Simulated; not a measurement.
# BGeH4Cl (SMILES Cl[BH][GeH3]) at CCSD(T)/def2-SVP

Aim: the vertical singlet–triplet gap of BGeH4Cl at CCSD(T)/def2-SVP, from 2 runs. 

The results are computed with an electronic-structure code.

59 further runs of the same task are left out: 59 set aside as unsound or not needed. Runs told in other sessions of the task aren't counted.

### 1 The structure to begin with

BGeH4Cl: 7 atoms, total charge 0, spin state singlet. SMILES: `Cl[BH][GeH3]`. The coordinates come from a PBE0-D4/def2-TZVP relaxation.

Bond lengths: Cl1–B2 1.738 Å, B2–Ge3 2.066 Å, B2–H4 1.193 Å, Ge3–H5 1.539 Å, Ge3–H6 1.539 Å, Ge3–H7 1.537 Å. Angles: Cl1–B2–Ge3 119.4°, Cl1–B2–H4 116.1°, Ge3–B2–H4 124.5°, B2–Ge3–H5 109.7°, B2–Ge3–H6 109.9°, B2–Ge3–H7 112.6°, H5–Ge3–H6 107.5°, H5–Ge3–H7 108.4°, H6–Ge3–H7 108.5°.

### 2 The energy at CCSD(T)/def2-SVP

Contents of run.yaml:

```yaml
crystal:
  periodic: [false, false, false]
  atoms:
    - symbol: Cl
      position_ang: [-1.976000, -1.523900, 0.066800]
    - symbol: B
      position_ang: [-0.280900, -1.157900, 0.180500]
    - symbol: Ge
      position_ang: [0.359600, 0.783200, -0.117500]
    - symbol: H
      position_ang: [0.439400, -2.075400, 0.430000]
    - symbol: H
      position_ang: [-0.028000, 1.247000, -1.533300]
    - symbol: H
      position_ang: [-0.333800, 1.724000, 0.884000]
    - symbol: H
      position_ang: [1.881000, 0.935000, 0.043800]
basis:
  gaussian: {orbitals: def2-SVP}
correlation: {method: ccsd_t, frozen_orbitals: {B: 1, Cl: 5, Ge: 9, H: 0}}
accuracy: high
scf: {omitted_lower_state_checks: [cluster_reference, increment]}
```

On the command line:

```console
$ dft run run.yaml --threads 1 --pin off --max-ram 2610MiB --events-out events.jsonl --progress --plain --runs-dir runs
```

What it wrote, cut to the lines that bear on the results:

```text
Warning: RAYON_NUM_THREADS=1 ignored (pool sized by the plan → 1); use --threads N
Functional definition: HF
  name "HF"
[...]
1778 factors; integrals over basis functions are off by at most 4.7e-9 eV
[...]
mean field -69700.99515868 eV, -2561.4643270502 hartree, gradient 4.2e-8 eV, S^2 0.000000; 0 other end points of the search recorded, 0 dependent functions left out
15 core orbitals not correlated: weight in the atoms' cores, before any rotation towards them, 1.000 or more for the frozen orbitals, at most 0.000 for the correlated occupied ones
reference -69700.99515868 eV, -2561.4643270502 hartree; 14, 14 occupied and 55, 55 virtual orbitals, 1778 factors
second order -12.34139673 eV of doubles, -0.00000000 eV of singles
cycle   1  -12.80889023 eV  change   -4.7e-1 eV  update   9.0e-2
[...]
cycle  20  -13.29708397 eV  change    2.7e-9 eV  update   2.8e-9
perturbative correction -0.36009705 eV, -0.0132333224 hartree
Total energy: -69714.65233970 eV, -2561.9662191956 hartree
Checks for a lower state left out: cluster_reference, increment
```

Wall time 15 s (1 thread of Arm Neoverse V2, shared host); peak memory 0.4 GiB.

### 3 The triplet at the same level

Contents of in.yaml:

```yaml
crystal:
  periodic: [false, false, false]
  atoms:
    - {symbol: Cl, position_ang: [-1.976000, -1.523900, 0.066800]}
    - {symbol: B, position_ang: [-0.280900, -1.157900, 0.180500]}
    - {symbol: Ge, position_ang: [0.359600, 0.783200, -0.117500]}
    - {symbol: H, position_ang: [0.439400, -2.075400, 0.430000]}
    - {symbol: H, position_ang: [-0.028000, 1.247000, -1.533300]}
    - {symbol: H, position_ang: [-0.333800, 1.724000, 0.884000]}
    - {symbol: H, position_ang: [1.881000, 0.935000, 0.043800]}
basis:
  gaussian:
    orbitals: def2-SVP
magnetization:
  spin_polarized: true
  initial_magnetization: 2
correlation:
  method: ccsd_t
  frozen_orbitals: {B: 1, Cl: 5, Ge: 9, H: 0}
accuracy: high
scf:
  omitted_lower_state_checks: [cluster_reference, increment]
```

On the command line:

```console
$ dft run in.yaml --threads 1 --pin off --max-ram 2610MiB --events-out events.jsonl --progress --plain --runs-dir runs
```

What it wrote, cut to the lines that bear on the results:

```text
Warning: RAYON_NUM_THREADS=1 ignored (pool sized by the plan → 1); use --threads N
[... 2 set-up lines as earlier in the session ...]
[...]
1778 factors; integrals over basis functions are off by at most 4.7e-9 eV
[...]
mean field -69697.27841452 eV, -2561.3277392214 hartree, gradient 2.9e-8 eV, S^2 2.013867; 0 other end points of the search recorded, 0 dependent functions left out
15 core orbitals not correlated: weight in the atoms' cores, before any rotation towards them, 1.000 or more for the frozen orbitals, at most 0.000 for the correlated occupied ones
reference -69697.27841452 eV, -2561.3277392214 hartree; 15, 13 occupied and 54, 56 virtual orbitals, 1778 factors
second order -12.13896008 eV of doubles, -0.00000000 eV of singles
cycle   1  -12.60629361 eV  change   -4.7e-1 eV  update   1.0e-1
[...]
cycle  28  -13.17683762 eV  change    1.5e-9 eV  update  8.6e-10
perturbative correction -0.38699364 eV, -0.0142217539 hartree
Total energy: -69710.84224578 eV, -2561.8262008263 hartree
Checks for a lower state left out: cluster_reference, increment
```

Run time: 54 s. Hardware: 1 thread of Arm Neoverse V2, shared host; peak memory 0.72 GiB.

### 4 Summary of results

At CCSD(T)/def2-SVP, 15 core orbitals frozen:

| quantity | value |
| --- | --- |
| singlet: total energy | -2561.96622 Eh |
| singlet: correlation energy (15 core orbitals frozen) | -501.9 mEh |
| singlet: (T) correction | -13.23 mEh |
| singlet: T1 diagnostic | 0.012 |
| triplet: total energy | -2561.82620 Eh |
| triplet: correlation energy (15 core orbitals frozen) | -498.5 mEh |
| triplet: (T) correction | -14.22 mEh |
| triplet: ⟨S²⟩ of the reference determinant | 2.014 |
| triplet: T1 diagnostic | 0.027 |
| vertical energy of the triplet above the singlet | 3.810 eV |

In words: At this shape the triplet lies 3.81 eV (88 kcal/mol) above the singlet. The triples (singlet) make up 2.6 % of the correlation energy. The triples (triplet) make up 2.9 % of the correlation energy.
